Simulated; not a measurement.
# CH6BFGe: the cost of one run

All numbers are computed with an electronic-structure code, driven from Python. Level of theory: PBE0/def2-SVP.

## 1. Starting point

Bond lengths: B1–C2 1.523 Å, C2–Ge3 1.915 Å, Ge3–F4 1.810 Å, B1–H5 1.237 Å, B1–H6 1.210 Å, C2–H7 1.110 Å, C2–H8 1.072 Å, Ge3–H9 1.601 Å, Ge3–H10 1.551 Å. Angles (14 of 15 angles, heavy atoms first): B1–C2–Ge3 108.4°, C2–Ge3–F4 111.8°, B1–C2–H7 110.8°, B1–C2–H8 111.0°, Ge3–C2–H7 107.8°, Ge3–C2–H8 108.2°, C2–B1–H5 121.2°, C2–B1–H6 124.1°, C2–Ge3–H9 111.3°, C2–Ge3–H10 111.5°, F4–Ge3–H9 108.2°, F4–Ge3–H10 106.3°, H7–C2–H8 110.5°, H5–B1–H6 114.6°.

Input file ch6bfge.xyz:

```xyz
10

B    -1.29820    0.74310   -0.35580
C    -0.46260   -0.52880   -0.40300
Ge    1.19110   -0.19870    0.50370
F     2.27560   -1.64760    0.47540
H    -1.67450    1.30040   -1.39360
H    -1.68990    1.26060    0.66540
H    -0.22600   -0.80720   -1.45090
H    -0.96270   -1.33480    0.09550
H     0.94370    0.20980    2.03190
H     1.98650    0.95210   -0.16560
```

## 2. The code

Input file ch6bfge_bde.py:

```python
"""X-H bond energies and deprotonation of CH6BFGe without relaxation."""

import dft as az


def energy_of(molecule, charge=0, unpaired=0):
    calc = (
        molecule.calculation()
        .basis(gaussian="def2-SVP")  # the orbital basis, by name
        .functional("pbe0")
    )
    if charge:
        calc = calc.charge(charge)
    if unpaired:
        calc = calc.spin("collinear", total=unpaired)
    return calc.run().report["free_energy_ev"]

def without(molecule, index):
    rest = az.Crystal.molecule()
    for i, site in enumerate(molecule.cartesian_sites):
        if i != index:
            rest = rest.atom(site.symbol, site.position_ang)
    return rest

mol = az.Crystal.molecule_from_extxyz("ch6bfge.xyz")

whole = energy_of(mol, 0)
hydrogen = energy_of(az.Crystal.molecule().atom("H", (0, 0, 0)), 0, 1)
print(f"E(molecule) = {whole:.5f} eV, E(H) = {hydrogen:.5f} eV")
for index in [5, 7, 9]:
    radical = energy_of(without(mol, index), 0, 1)
    print(f"H{index}: homolysis {96.485332 * (radical + hydrogen - whole):.1f} kJ/mol")
    anion = energy_of(without(mol, index), -1)
    print(f"H{index}: loss of a proton {96.485332 * (anion - whole):.1f} kJ/mol")
```

## 3. What the engine is handed

The engine receives this input (first run):

```yaml
crystal:
  periodic: [false, false, false]
  atoms:
    - { symbol: B, position_ang: [-1.2982, 0.7431, -0.3558] }
    - { symbol: C, position_ang: [-0.4626, -0.5288, -0.403] }
    - { symbol: Ge, position_ang: [1.1911, -0.1987, 0.5037] }
    - { symbol: F, position_ang: [2.2756, -1.6476, 0.4754] }
    - { symbol: H, position_ang: [-1.6745, 1.3004, -1.3936] }
    - { symbol: H, position_ang: [-1.6899, 1.2606, 0.6654] }
    - { symbol: H, position_ang: [-0.226, -0.8072, -1.4509] }
    - { symbol: H, position_ang: [-0.9627, -1.3348, 0.0955] }
    - { symbol: H, position_ang: [0.9437, 0.2098, 2.0319] }
    - { symbol: H, position_ang: [1.9865, 0.9521, -0.1656] }
basis:
  gaussian:
    orbitals: def2-SVP
hamiltonian:
  xc: pbe0
```

## 4. Running it

Launch:

```
python ch6bfge_bde.py
```

What time and memory should one allow on 1 thread of Arm Neoverse V1, shared host?

About 36 s, with a peak of 0.34 GiB.
